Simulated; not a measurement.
# InSb: the cost of one run

Method: DFT PBE+D3(BJ), scalar-relativistic, plane waves, PAW.

9 further runs of the same task are left out: 1 that didn't finish, 8 set aside as unsound or not needed.

## 1. Starting point

The structure is trigonal, space group P3m1 (No. 156). Conventional cell: a = 4.645 Å, b = 4.645 Å, c = 28.000 Å, α = 90.00°, β = 90.00°, γ = 120.00°. In (site symmetry 3m) is surrounded by 3 Sb at 2.79 Å. Sb (site symmetry 3m) has 3 In at 2.79 Å as nearest neighbours.

Coordinates:

```
In Sb
1.0
     4.64532    0.00000    0.00000
    -2.32266    4.02297    0.00000
     0.00000    0.00000   28.00000
In Sb
1 1
Cartesian
  0.0000 2.6820 14.3873
  2.3227 1.3410 13.6127
```

This sheet was relaxed beforehand with the same method; its gap on the mesh is 0.76 eV.

## 3. The grid

Atoms count from 1 in the order of the input.

The upper layer of a bilayer is slid over the lower one; relaxed at each slide: nothing; the origin of the map has Sb4 above In1; the distance between the facing planes is held at 4.00 Å.

- slide of the upper layer along the first cell vector, from Sb4 above In1: 9 values from 0.000 to 0.889, periodic
- slide of the upper layer along the second cell vector, from Sb4 above In1: 9 values from 0.000 to 0.889, periodic

Nothing else is relaxed. Points are written as (first, second).

The two vectors of the plane (Å): (4.645, 0.000, 0.000); (-2.323, 4.023, 0.000).

(The set-up runs are not shown.)

## 4. The run at (4/9, 2/9) of the map's two axes

Input file input.yaml:

```yaml
crystal:
  lattice:
    - [4.6453219063, 0.0, 0.0]
    - [-2.3226609532, 4.0229667796, 0.0]
    - [0.0, 0.0, 19.0491162848]
  atoms:
    - { symbol: In, position: [0.3333333333, 0.6666666667, 0.2768925374] }
    - { symbol: Sb, position: [0.6666666667, 0.3333333333, 0.236231431] }
    - { symbol: In, position: [1.1111111111, 0.5555555556, 0.5275371379] }
    - { symbol: Sb, position: [0.7777777778, 0.8888888889, 0.4868760316] }
basis:
  ecutwfc: 420
kpoints:
  mp_grid: { grid: [6, 6, 1] }
hamiltonian:
  xc: pbe
  pseudopotentials: { kind: paw, paw: { folder: soft_1 } }
  dispersion: d3bj
scf:
  occupations: { method: gaussian, width: 0.05 }
output:
  forces: true
  eigenvalues: true
efield:
  axis: 3
  dipole_correction: true
  ramp_width: 0.04
```

On the command line:

```bash
$ dft run input.yaml --threads 1 --pin off --max-ram 3072MiB --backend cpu --events-out ev --progress --plain --runs-dir out
```

What time and memory should one allow on 1 thread of Intel Xeon Platinum 8488C (Sapphire Rapids), shared host?

About 8.7 s, with a peak of 0.54 GiB.
